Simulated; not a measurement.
# Tm3F: from a guess to a relaxed structure, part 2 of 2

Where does this trial cell of Tm3F go when cell and atoms are let free?

DFT PBE, scalar-relativistic, plane waves, PAW; 4f electrons in the core of a trivalent norm-conserving potential. The steps go on from the part before.

**4. Relaxation on the finer mesh**

The end of the coarse run is made exact in the group found at a tolerance of 0.06 Å and reduced to its primitive cell.

input.yaml

```yaml
crystal:
  lattice:
    - [4.6857825338, 0.0, 0.0]
    - [0.0, 4.6857825338, 0.0]
    - [0.0, 0.0, 4.6857825338]
  atoms:
    - { symbol: Tm, position: [0.5, 0.0, 0.0] }
    - { symbol: Tm, position: [0.0, 0.5, 0.0] }
    - { symbol: Tm, position: [0.0, 0.0, 0.5] }
    - { symbol: F, position: [0.5, 0.5, 0.5] }
basis:
  ecutwfc: 690
kpoints:
  mp_grid: { grid: [10, 10, 10] }
hamiltonian:
  xc: pbe
  pseudopotentials:
    kind: paw
    paw: { Tm: "pseudopotentials/pbe/nc/lanthanide_3plus/Tm.nc.paw" }
scf:
  occupations: { method: gaussian, width: 0.1 }
output:
  forces: true
  stress: true
  eigenvalues: true
  write_density: true
  write_potential: true
  elf: true
  volumetric_format: npy
relax:
  adjacent_minimum: "off"
  f_tol: 0.01
  max_steps: 80
  cell: { stress_tol: 0.05 }
```

Run with:

```bash
> dft run input.yaml --threads 1 --pin off --max-ram 2560MiB --backend cpu --events-out ev --progress --plain --runs-dir out
```

The log of the run:

```text
Warning: RAYON_NUM_THREADS=1 ignored (pool sized by the plan → 1); use --threads N
Tm: read from a norm-conserving record beside PAW files; such a site has no one-centre terms, and under a hybrid no exact exchange with its core (scaled_semilocal), whatever hamiltonian.pseudopotentials.frozen_core_exchange says
Engine: dft, x86_64-unknown-linux-gnu
Pseudopotentials: kind: paw
Pseudopotential: Tm, nc, valence charge 11, recommended cutoff 680.284656 eV (normal), <dir>
Pseudopotential: F, paw, valence charge 7, recommended cutoff 420 eV (normal), F.paw
Functional definition: PBE
  parameter kappa = 0.804
  parameter beta = 0.06672455060314922
  exchange = pbe_x(kappa = kappa, mu = beta*pi^2/3)
  correlation = pbe_c(beta = beta)
Crystal: 4 atoms, lattice volume = 102.884 Å³
Basis set: ecut = 690 eV, 4169 PW (Γ), exchange–correlation on 90×90×90 points (8 copies of the dense FFT grid, shifted against one another)
Bands: 24, of which v1, the nominal top of the filled ones, is band 20 counted from 1 (19 counted from 0)
Symmetry: 48 space group operations
Space group: Pm-3m (ITA 221), of the structure as read, at distance tolerance 4.7e-5 Å
k-points: 56 of 1000
Non-local potential: Tm, projectors of the file, l = 0: 2, l = 1: 2, l = 2: 2, l = 3: 1
Non-local potential: F, projectors of the file, l = 0: 2, l = 1: 2, l = 2: 1
PAW form: soft (Blöchl's): semilocal exchange-correlation on the pseudo side does not see the compensation charge
PAW one-centre angular grid: F, 110 points (default); XC on 64 Gauss nodes
Initial density: superposition of atomic densities (chi_scale 0.1, normalization cell, long waves kept (reshape's long-wave potential 0.07 eV rms))
Initial wavefunctions: pseudopotential atomic-orbital guess
Functional: x = pbe(κ = 0.804, μ = 0.2195149727645171), c = pbe(β = 0.06672455060314922)
SCF iter   1: F=—  HF=-4594.911809 eV  |F-HF|=—  |Δ(HF+E_count)|=         —  Δρ=4.59e-1  dr2=3.30e2  ethr=3.10e-3  ⟨swp⟩=5.3  Hψ=5889  notcnv=0
preconditioner: auto → Kerker (q_TF=auto, 2.331 Å⁻¹)  [metal: Δε(μ)=0.005 eV  Ē_g=3.871 eV  σ=0.100 eV  W_gap=0.03  n_scr=26 (ndim 8)  ℏωp=14.6 eV  f_vac=0.000  D(μ)=8.71/eV (n_scr^D=92)]
SCF iter   2: F=—  HF=-4564.496676 eV  |F-HF|=—  |Δ(HF+E_count)|=    3.04e1  Δρ=2.79e-1  dr2=4.40e1  ethr=3.10e-3  ⟨swp⟩=9.2  Hψ=8766  notcnv=0  defer=23
SCF iter   3: F=—  HF=-4552.100851 eV  |F-HF|=—  |Δ(HF+E_count)|=    1.24e1  Δρ=1.09e-1  dr2=8.80e0  ethr=3.10e-3  ⟨swp⟩=5.0  Hψ=3793  notcnv=0  defer=7
SCF iter   4: F=—  HF=-4550.322825 eV  |F-HF|=—  |Δ(HF+E_count)|=    1.78e0  Δρ=5.35e-2  dr2=3.21e0  ethr=3.10e-3  ⟨swp⟩=6.7  Hψ=3622  notcnv=0  defer=7
SCF iter   5: F=—  HF=-4549.887477 eV  |F-HF|=—  |Δ(HF+E_count)|=   4.35e-1  Δρ=7.32e-3  dr2=7.23e-2  ethr=3.10e-3  ⟨swp⟩=4.5  Hψ=2867  notcnv=0  defer=3
SCF iter   6: F=—  HF=-4549.877028 eV  |F-HF|=—  |Δ(HF+E_count)|=   1.04e-2  Δρ=5.29e-3  dr2=2.60e-2  ethr=1.81e-4  ⟨swp⟩=2.1  Hψ=2064  notcnv=0  defer=1
SCF iter   7: F=—  HF=-4549.872524 eV  |F-HF|=—  |Δ(HF+E_count)|=   4.50e-3  Δρ=1.43e-3  dr2=2.47e-3  ethr=6.51e-5  ⟨swp⟩=2.2  Hψ=1746  notcnv=0  defer=1
SCF iter   8: F=—  HF=-4549.872286 eV  |F-HF|=—  |Δ(HF+E_count)|=   2.38e-4  Δρ=1.17e-3  dr2=2.19e-3  ethr=6.16e-6  ⟨swp⟩=2.3  Hψ=1757  notcnv=0  defer=1
SCF iter   9: F=—  HF=-4549.871889 eV  |F-HF|=—  |Δ(HF+E_count)|=   3.97e-4  Δρ=3.58e-4  dr2=2.90e-4  ethr=5.48e-6  ⟨swp⟩=2.0  Hψ=1506  notcnv=0
SCF iter  10: F=—  HF=-4549.871835 eV  |F-HF|=—  |Δ(HF+E_count)|=   5.34e-5  Δρ=1.71e-4  dr2=2.85e-5  ethr=7.24e-7  ⟨swp⟩=2.3  Hψ=1683  notcnv=0
SCF iter  11: F=—  HF=-4549.871783 eV  |F-HF|=—  |Δ(HF+E_count)|=   5.27e-5  Δρ=1.48e-5  dr2=1.79e-7  ethr=7.12e-8  ⟨swp⟩=2.6  Hψ=1850  notcnv=0
SCF iter  12: F=-4549.871783 eV  HF=-4549.871783 eV  |F-HF|=2.85e-9  |Δ(HF+E_count)|=   8.82e-8  Δρ=1.39e-6  dr2=4.50e-9  ethr=2.50e-10  ⟨swp⟩=21.2  Hψ=13316  notcnv=0
SCF 1 converged in 12 iterations: F = -4549.871783 eV  dr2 = 4.50e-9
  Residual-converged pass: ⟨swp⟩=1.1  Hψ=1573  notcnv=0  max |occ|·‖R‖ = 7.0e-9 eV (tolerance 1.0e-8 eV)  dr2=4.50e-9  dr2_onsite=3.01e-12  max |Δocc| = 3.4e-10
relax step   1: F+E_penalty+E_count = -4549.87178281 eV  Δ(F+E_penalty+E_count) = +0.000e0 eV  max|allowed force component| = 3.317e-29 eV/Å  Δτ_max = 0.0000 Å  P = +0.460 GPa  Ω = 102.884 Å³  (12 SCF iters, dr2 threshold 1.00e-7 eV, accepted)
Crystal: 4 atoms, lattice volume = 104.456 Å³
Basis set: ecut = 690 eV, 4337 PW (Γ), exchange–correlation on 90×90×90 points (8 copies of the dense FFT grid, shifted against one another)
Initial density: handed on by an earlier stage of this run
Initial wavefunctions: those handed on with the density
iter 1 solved again at ethr=8.05e-5 eV; its pass at ethr=3.10e-3 eV (dr2=3.22e-2 eV) is discarded
SCF iter   1: F=—  HF=-4549.877139 eV  |F-HF|=—  |Δ(HF+E_count)|=         —  Δρ=4.43e-3  dr2=3.23e-2  ethr=8.05e-5  ⟨swp⟩=1.0  Hψ=7429  notcnv=0
preconditioner: auto → Kerker (q_TF=auto, 2.325 Å⁻¹)  [metal: Δε(μ)=0.020 eV  Ē_g=3.562 eV  σ=0.100 eV  W_gap=0.11  n_scr=26 (ndim 8)  ℏωp=13.6 eV  f_vac=0.000  D(μ)=6.20/eV (n_scr^D=80)]
SCF iter   2: F=—  HF=-4549.872193 eV  |F-HF|=—  |Δ(HF+E_count)|=   4.95e-3  Δρ=2.74e-3  dr2=4.93e-3  ethr=8.05e-5  ⟨swp⟩=2.0  Hψ=1886  notcnv=0
SCF iter   3: F=—  HF=-4549.871247 eV  |F-HF|=—  |Δ(HF+E_count)|=   9.46e-4  Δρ=7.85e-4  dr2=2.49e-3  ethr=1.23e-5  ⟨swp⟩=2.0  Hψ=1664  notcnv=0
SCF iter   4: F=—  HF=-4549.870575 eV  |F-HF|=—  |Δ(HF+E_count)|=   6.72e-4  Δρ=3.10e-4  dr2=3.24e-4  ethr=6.23e-6  ⟨swp⟩=1.9  Hψ=1519  notcnv=0
SCF iter   5: F=—  HF=-4549.870422 eV  |F-HF|=—  |Δ(HF+E_count)|=   1.53e-4  Δρ=6.08e-5  dr2=1.40e-5  ethr=8.10e-7  ⟨swp⟩=2.0  Hψ=1721  notcnv=0
SCF iter   6: F=-4549.870419 eV  HF=-4549.870419 eV  |F-HF|=1.43e-8  |Δ(HF+E_count)|=   3.36e-6  Δρ=8.96e-6  dr2=1.02e-7  ethr=1.00e-9  ⟨swp⟩=9.8  Hψ=10856  notcnv=0
SCF 2 converged in 6 iterations: F = -4549.870419 eV  dr2 = 1.02e-7
relax step   2: F+E_penalty+E_count = -4549.87041871 eV  Δ(F+E_penalty+E_count) = +1.364e-3 eV  max|allowed force component| = 1.471e-29 eV/Å  Δτ_max = 0.0000 Å  P = -0.160 GPa  Ω = 104.456 Å³  energy of the carried Pulay correction = -2.806e-3 eV  (6 SCF iters, dr2 threshold 4.00e-7 eV, accepted)
Crystal: 4 atoms, lattice volume = 104.045 Å³
iter 1 solved again at ethr=5.69e-6 eV; its pass at ethr=3.10e-3 eV (dr2=2.28e-3 eV) is discarded
SCF iter   1: F=—  HF=-4549.871851 eV  |F-HF|=—  |Δ(HF+E_count)|=         —  Δρ=1.18e-3  dr2=2.26e-3  ethr=5.69e-6  ⟨swp⟩=2.0  Hψ=7004  notcnv=0
preconditioner: auto → Kerker (q_TF=auto, 2.326 Å⁻¹)  [metal: Δε(μ)=0.028 eV  Ē_g=3.479 eV  σ=0.100 eV  W_gap=0.16  n_scr=26 (ndim 8)  ℏωp=13.6 eV  f_vac=0.000  D(μ)=6.23/eV (n_scr^D=80)]
SCF iter   2: F=—  HF=-4549.871528 eV  |F-HF|=—  |Δ(HF+E_count)|=   3.23e-4  Δρ=7.60e-4  dr2=3.54e-4  ethr=5.64e-6  ⟨swp⟩=2.0  Hψ=1705  notcnv=0
SCF iter   3: F=—  HF=-4549.871459 eV  |F-HF|=—  |Δ(HF+E_count)|=   6.97e-5  Δρ=2.03e-4  dr2=1.62e-4  ethr=8.86e-7  ⟨swp⟩=2.0  Hψ=1658  notcnv=0
SCF iter   4: F=—  HF=-4549.871418 eV  |F-HF|=—  |Δ(HF+E_count)|=   4.01e-5  Δρ=6.67e-5  dr2=1.60e-5  ethr=4.05e-7  ⟨swp⟩=2.0  Hψ=1539  notcnv=0
SCF iter   5: F=—  HF=-4549.871356 eV  |F-HF|=—  |Δ(HF+E_count)|=   6.28e-5  Δρ=1.33e-5  dr2=4.64e-7  ethr=4.00e-8  ⟨swp⟩=2.0  Hψ=1637  notcnv=0
SCF iter   6: F=-4549.871356 eV  HF=-4549.871356 eV  |F-HF|=3.71e-10  |Δ(HF+E_count)|=   8.33e-8  Δρ=2.01e-6  dr2=5.09e-9  ethr=1.60e-10  ⟨swp⟩=10.0  Hψ=9339  notcnv=0
SCF 3 converged in 6 iterations: F = -4549.871356 eV  dr2 = 5.09e-9
relax step   3: F+E_penalty+E_count = -4549.87135556 eV  Δ(F+E_penalty+E_count) = -9.369e-4 eV  max|allowed force component| = 6.837e-30 eV/Å  Δτ_max = 0.0000 Å  P = -0.002 GPa  Ω = 104.045 Å³  energy of the carried Pulay correction = -2.078e-3 eV  (6 SCF iters, dr2 threshold 6.41e-8 eV, accepted)
Initial wavefunctions: pseudopotential atomic-orbital guess (no wavefunctions were taken with the density)
iter 1 solved again at ethr=2.36e-8 eV; its pass at ethr=3.10e-3 eV (dr2=9.42e-6 eV) is discarded
SCF iter   1: F=—  HF=-4549.873614 eV  |F-HF|=—  |Δ(HF+E_count)|=         —  Δρ=5.72e-5  dr2=1.78e-7  ethr=2.36e-8  ⟨swp⟩=3.9  Hψ=10260  notcnv=0
preconditioner: auto → Kerker (q_TF=auto, 2.326 Å⁻¹)  [metal: Δε(μ)=0.029 eV  Ē_g=3.498 eV  σ=0.100 eV  W_gap=0.16  n_scr=26 (ndim 8)  ℏωp=13.6 eV  f_vac=0.000  D(μ)=6.21/eV (n_scr^D=80)]
SCF iter   2: F=—  HF=-4549.873568 eV  |F-HF|=—  |Δ(HF+E_count)|=   4.58e-5  Δρ=2.95e-5  dr2=4.94e-8  ethr=4.46e-10  ⟨swp⟩=2.4  Hψ=2168  notcnv=0
SCF iter   3: F=—  HF=-4549.873570 eV  |F-HF|=—  |Δ(HF+E_count)|=   2.00e-6  Δρ=1.17e-6  dr2=9.84e-10  ethr=1.24e-10  ⟨swp⟩=2.0  Hψ=2310  notcnv=0
SCF iter   4: F=—  HF=-4549.873570 eV  |F-HF|=—  |Δ(HF+E_count)|=  4.09e-10  Δρ=7.52e-7  dr2=5.68e-10  ethr=2.46e-12  ⟨swp⟩=2.0  Hψ=2009  notcnv=0
SCF iter   5: F=-4549.873570 eV  HF=-4549.873570 eV  |F-HF|=5.46e-12  |Δ(HF+E_count)|=  5.55e-11  Δρ=1.42e-7  dr2=2.47e-11  ethr=1.00e-12  ⟨swp⟩=5.1  Hψ=6831  notcnv=0
SCF 4 converged in 5 iterations: F = -4549.873570 eV  dr2 = 2.47e-11
relax step   4: F+E_penalty+E_count = -4549.87356998 eV  Δ(F+E_penalty+E_count) = -2.214e-3 eV  max|allowed force component| = 4.536e-30 eV/Å  Δτ_max = 0.0000 Å  P = +0.031 GPa  Ω = 104.045 Å³  stress off target by 3.13e-2 GPa  SCF on the basis re-selected at this cell (its energy is not comparable with the rows above)  (5 SCF iters)
basis re-selected at this cell: Δ(F+E_penalty+E_count) = -2.214e-3 eV, ΔP = +0.033 GPa vs the last step (what re-selecting the basis moved, of the pressure what is left beyond the Pulay correction that the steps carried, after the strain that the cell walked since its last selection, with what the two solves' SCF thresholds leave and, on support functions, any second-order correction that the steps lacked; it is no measure of the basis error at this ecutwfc). This SCF's stress stands 3.13e-2 GPa from its target on what of the cell is left free (relax.cell.stress_tol is 5.00e-2 GPa) and its largest allowed force component is 4.54e-30 eV/Å (relax.f_tol is 1.00e-2 eV/Å): within both
SCF converged after 5 iterations
Free energy (F): -4549.873570 eV
Harris-Foulkes:  -4549.873570 eV  (|F-HF|=5.46e-12)
Internal energy: -4549.842531 eV  (E = F + TS)
E sigma→0 (E₀):  -4549.858051 eV
Entropy (-TS):   -0.031039 eV (-7.760 meV/atom)
Fermi energy:    9.205934 eV
--- Per-component energies (eV) ---
  E_band       = -493.285658
  E_kinetic    = 1138.782783
  E_local      = -2408.091903  (includes V_loc(G=0)·N_el)
  E_nonlocal   = 20.444399
  E_hartree    = 776.018084
  E_xc         = -1028.662442
  E_vxc        = -731.584985  (∫ρ·V_xc dr)
  E_paw        = -199.539919  (= ΣΔE_a)
  E_vpaw       = -64.872306  (= ΣTr[D̂ρ^β])
  E_aug_tail   = 0.000183  (compensation charges beyond the density's cutoff)
  E_ewald      = -2848.793716
  E_smearing   = -0.031039  (= −TS)
  E_closure    = -0.000000  (closes the sum)
  Σ components = -4549.873570   (vs F -4549.873570, Δ=0.00e0)
--- Forces (eV/Å), atoms counted from 1 ---
  atom   1  Tm     0.00000000     0.00000000     0.00000000
  atom   2  Tm     0.00000000    -0.00000000     0.00000000
  atom   3  Tm     0.00000000    -0.00000000     0.00000000
  atom   4  F     -0.00000000    -0.00000000     0.00000000
  max |Σ_I F_I| component: 7.36e-30 eV/Å
--- Stress (GPa, compression-positive) ---
        0.031347       0.000000       0.000000
        0.000000       0.031347       0.000000
        0.000000       0.000000       0.031347
  P = ⅓ Tr σ = 0.0313 GPa (0.313 kbar)
--- Band table (eV; the first three rows and the last of 56) ---
  k-point 0: bands = ["-43.6916", "-43.6210", "-43.6210", "-16.7620", "-16.7620", "-16.7620", "-16.4518", "-16.4518", "-16.4518", "-16.1623", "-16.1623", "-16.1623", "-13.3797", "4.1782", "4.9024", "4.9024", "4.9024", "7.5545", "8.2164", "8.2164", "8.7217", "8.7217", "8.7217", "12.8871"]
  k-point 1: bands = ["-43.6901", "-43.6225", "-43.6210", "-16.7540", "-16.7540", "-16.7505", "-16.4543", "-16.4543", "-16.4527", "-16.1779", "-16.1683", "-16.1683", "-13.3783", "4.1994", "4.8926", "4.8926", "4.9422", "7.6345", "8.2603", "8.3192", "8.7542", "8.7960", "8.7960", "12.6981"]
  k-point 2: bands = ["-43.6857", "-43.6269", "-43.6209", "-16.7316", "-16.7316", "-16.7174", "-16.4624", "-16.4624", "-16.4555", "-16.2222", "-16.1842", "-16.1842", "-13.3746", "4.2081", "4.8675", "4.8675", "5.1306", "7.8221", "8.3761", "8.6188", "8.8450", "9.0140", "9.0140", "12.2200"]
  k-point 55: bands = ["-43.6442", "-43.6442", "-43.6442", "-16.8939", "-16.7570", "-16.7570", "-16.7570", "-16.2585", "-16.2585", "-16.2585", "-16.1293", "-16.1293", "-13.3735", "4.7574", "4.7574", "4.7574", "7.2153", "7.2153", "7.2153", "8.7373", "10.1711", "10.9225", "10.9225", "10.9225"]
--- Relaxed structure (3 steps of the walk, 3 accepted, 1 SCFs on fresh bases) ---
  F+E_penalty+E_count = -4549.87356998 eV   max|allowed force component| = 4.536e-30 eV/Å   (the final SCF, on the basis selected at the relaxed cell)
  cell:  # Å, volume = 104.0454 Å³
    - [4.703354074988085, 3.209883240645393e-34, -6.419766481290785e-35]
    - [6.419766481290787e-35, 4.703354074988085, -9.62964972193618e-35]
    - [-3.209883240645393e-34, -9.62964972193618e-35, 4.703354074988085]
  atoms:
    - { symbol: Tm, position: [0.5, 1.8731181874829503e-37, -1.0703532498344943e-37] }
    - { symbol: Tm, position: [-5.351766251259593e-37, 0.5, 3.211059749814967e-37] }
    - { symbol: Tm, position: [-1.0703532516101054e-37, 1.7928416936464385e-36, 0.5] }
    - { symbol: F, position: [0.5, 0.5, 0.5] }
```

Wall time 30 s (1 thread of AMD EPYC 9R45 (Zen 5), shared host); peak memory 0.58 GiB.

Step by step:

| step | E - E(step 1) (eV/cell) | largest force component (eV/Å) | pressure (GPa) | volume (Å³) |
| --- | --- | --- | --- | --- |
| 1 | 0.0000 | 0.0000 | 0.46 | 102.88 |
| 2 | 0.0014 | 0.0000 | -0.16 | 104.46 |
| 3 | 0.0004 | 0.0000 | 0.00 | 104.05 |
| 4 | -0.0018 | 0.0000 | 0.03 | 104.05 |

Step 1 is the start. Step 4 repeats the geometry before it on a plane-wave basis chosen anew for that cell, so its energy need not be comparable with the rows above. The walk judges its steps with a correction for the finite basis (Pulay term) that this column leaves out, so accepted steps can climb here and lower ones be refused.

|  | before | after | change |
| --- | --- | --- | --- |
| a (Å) | 4.686 | 4.703 | +0.4 % |
| b (Å) | 4.686 | 4.703 | +0.4 % |
| c (Å) | 4.686 | 4.703 | +0.4 % |
| volume (Å³/atom) | 25.72 | 26.01 | +1.1 % |
| shortest distance (Å) | 3.313 | 3.326 | +0.4 % |
| space group (0.01 Å) | Pm-3m | Pm-3m | same |

The run keeps the 48 symmetry operations of the start, so it could not have lowered the symmetry.

Density in a lattice plane of the grid's cell (edges 4.70 and 4.70 Å, at 0.500 of the third edge), which holds Tm and F.

Ten even steps from '0' (0.06 e/Å³) to '9' (13.96 e/Å³):
```
112100000000000000000121
221100000000000000000112
110000000000000000000001
000000000000000000000000
000000000000000000000000
000000000000000000000000
000000000000000000000000
000000000012321000000000
000000000136763100000000
000000000148984100000000
000000000136763100000000
000000000012321000000000
000000000000000000000000
000000000000000000000000
000000000000000000000000
000000000000000000000000
110000000000000000000001
221100000000000000000112
112100000000000000000121
012210000000000000001221
```
Columns run along the first of these edges and rows up along the second, over one cell in 24 and 20 even steps from the bottom left corner. Atoms in the plane (fractional): Tm at (1.00, 0.00), F at (0.50, 0.50).

ELF in the same plane.

Ten even steps from ' ' (0.03) to '@' (0.86):
```
::==%%@@%%==......--==========--......==%%@@%%==
%%@@@@@@**::    ..::----------::..    ::**@@@@@@
@@@@%%**--..    ..................    ..--**%%@@
**++==::..                              ..::==++
......              ..........              ....
......          ..::==++++++==::..          ....
::::::....    ..--**##%%%%%%##**--..    ....::::
====--::..  ..--**%%@@@@@@@@@@%%**--..  ..::--==
++==--::..  ..==##@@@@%%##%%@@@@##==..  ..::--==
++++--::..  ..++%%@@%%**==**%%@@%%++..  ..::--++
++==--::..  ..==##@@@@%%##%%@@@@##==..  ..::--==
====--::..  ..--**%%@@@@@@@@@@%%**--..  ..::--==
::::::....    ..--**##%%%%%%##**--..    ....::::
......          ..::==++++++==::..          ....
......              ..........              ....
**++==::..                              ..::==++
@@@@%%**--..    ..................    ..--**%%@@
%%@@@@@@**::    ..::----------::..    ::**@@@@@@
::==%%@@%%==......--==========--......==%%@@%%==
  ..##@@@@++......--==++++++==--......++@@@@##..
```
Columns run along the first of these edges and rows up along the second, over one cell in 24 and 20 even steps from the bottom left corner. Atoms in the plane (fractional): Tm at (1.00, 0.00), F at (0.50, 0.50).

Both are smooth fields of the valence electrons: close to the nuclei they are not physical.

Outside the cores ELF peaks at 0.81 in the shell around F, 0.6 Å from F; 0.53 between the atoms, 2.4 Å from Tm.

**5. Results**

The summary covers parts 1 to 2. Changes of volume or cell count from the first structure of part 1.

| quantity | value |
| --- | --- |
| symmetry at the end (tolerance 0.05 Å) | space group Pm-3m (No. 221) |
| conventional cell | a = 4.703 Å, b = 4.703 Å, c = 4.703 Å, α = 90.00°, β = 90.00°, γ = 90.00° |
| volume | 26.01 Å³/atom |
| energy over the elements (uncorrected; H, N, O, F and Cl as molecules) | -0.17 eV/atom |
| gap on the mesh | none (metal) |

What this shows: The space group Pm-3m (No. 221) is kept, and the volume per atom grows by 9.5 % from the first guess. A negative formation energy is needed for stability but isn't enough; other structures and compounds were not set against it here. No finished test with a distortion of lower symmetry is shown, so the end may be a saddle point. Unless an input says otherwise, spin-orbit coupling is left out for Tm. The lanthanide's 4f electrons sit in the core of its potential, so it is trivalent by construction and shows no f bands or moments.
